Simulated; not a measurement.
**Yb2AlAs3: from a guess to a relaxed structure**

The task: take a trial cell of Yb2AlAs3 to zero force and stress.

Computed with an electronic-structure code (DFT PBE, scalar-relativistic, plane waves, PAW, unless a step's input says otherwise).

**1. The structure to begin with**

Symmetry: P4/mmm, No. 123, tetragonal system. The conventional cell has a = 5.774 Å, b = 5.774 Å, c = 4.859 Å, α = 90.00°, β = 90.00°, γ = 90.00°. Around Yb (site symmetry mmm) lie 4 As at 2.43 to 2.89 Å and 2 Al at 2.89 Å. Around Al (site symmetry 4/mmm) lie 4 Yb at 2.89 Å. Around As (site symmetry mmm) lie 2 Yb at 2.43 Å. Around As (site symmetry 4/mmm) lie 4 Yb at 2.89 Å.

As a file:

```
CELL_PARAMETERS angstrom
5.77365 0.00000 0.00000
0.00000 5.77365 0.00000
0.00000 0.00000 4.85858
ATOMIC_POSITIONS crystal
Yb 0.50000 0.00000 0.00000
Yb 0.00000 0.50000 0.00000
Al 0.00000 0.00000 0.00000
As 0.50000 0.00000 0.50000
As 0.00000 0.50000 0.50000
As 0.50000 0.50000 0.00000
```

Recipe of the guess: random cell by space group and Wyckoff sites (P4/mmm, No. 123). The dimensions are guesses.

**2. The guess as it stands, on a coarse mesh**

File input.yaml:

```yaml
crystal:
  lattice:
    - [5.77364947, 0.0, 0.0]
    - [0.0, 5.77364947, 0.0]
    - [0.0, 0.0, 4.85858455]
  atoms:
    - { symbol: Yb, position: [0.5, 0.0, 0.0] }
    - { symbol: Yb, position: [0.0, 0.5, 0.0] }
    - { symbol: Al, position: [0.0, 0.0, 0.0] }
    - { symbol: As, position: [0.5, 0.0, 0.5] }
    - { symbol: As, position: [0.0, 0.5, 0.5] }
    - { symbol: As, position: [0.5, 0.5, 0.0] }
basis:
  ecutwfc: 420
kpoints:
  mp_grid: { grid: [4, 4, 4] }
hamiltonian:
  xc: pbe
scf:
  occupations: { method: gaussian, width: 0.1 }
  lower_state_search: "off"
output:
  forces: true
  stress: true
  eigenvalues: true
```

Run with:

```console
$ dft run input.yaml --threads 1 --pin off --max-ram 2560MiB --backend cpu --events-out ev --progress --plain --runs-dir out
```

The log of the run (excerpt; [...] marks lines left out):

```text
Warning: RAYON_NUM_THREADS=1 ignored (pool sized by the plan → 1); use --threads N
[...]
Pseudopotentials: kind: paw
Pseudopotential: Yb, paw, valence charge 24, recommended cutoff 420 eV (normal), Yb.paw
Pseudopotential: Al, paw, valence charge 3, recommended cutoff 420 eV (normal), Al.paw
Pseudopotential: As, paw, valence charge 15, recommended cutoff 420 eV (normal), As.paw
Functional definition: PBE
[...]
Crystal: 6 atoms, lattice volume = 161.961 Å³
Basis set: ecut = 420 eV, 3157 PW (Γ), exchange–correlation on 80×80×72 points (8 copies of the dense FFT grid, shifted against one another)
Bands: 58, of which v1, the nominal top of the filled ones, is band 48 counted from 1 (47 counted from 0)
[...]
SCF converged after 17 iterations
Free energy (F): -42692.787133 eV
[...]
E sigma→0 (E₀):  -42692.763692 eV
Entropy (-TS):   -0.046883 eV (-7.814 meV/atom)
Fermi energy:    8.374639 eV
[...]
--- Forces (eV/Å), atoms counted from 1 ---
  atom   1  Yb    -0.00000000     0.00000000     0.00000000
  atom   2  Yb     0.00000000     0.00000000     0.00000000
  atom   3  Al    -0.00000000    -0.00000000     0.00000000
  atom   4  As    -0.00000000     0.00000000     0.00000000
  atom   5  As     0.00000000     0.00000000     0.00000000
  atom   6  As     0.00000000     0.00000000     0.00000000
[...]
--- Stress (GPa, compression-positive) ---
        0.593615       0.000000       0.000000
        0.000000       0.593615       0.000000
        0.000000       0.000000      23.375298
  P = ⅓ Tr σ = 8.1875 GPa (81.875 kbar)
--- Band table (eV; the first three rows and the last of 18) ---
[...]
```

Wall time 30 s (1 thread of Arm Neoverse N1, shared host); peak memory 0.47 GiB.

From the probe: pressure 8.2 GPa, largest force 0.00 eV/Å, gap on this mesh none (metal). A cheap, loose relaxation comes first.

(Part 1 of 3 ends here.)
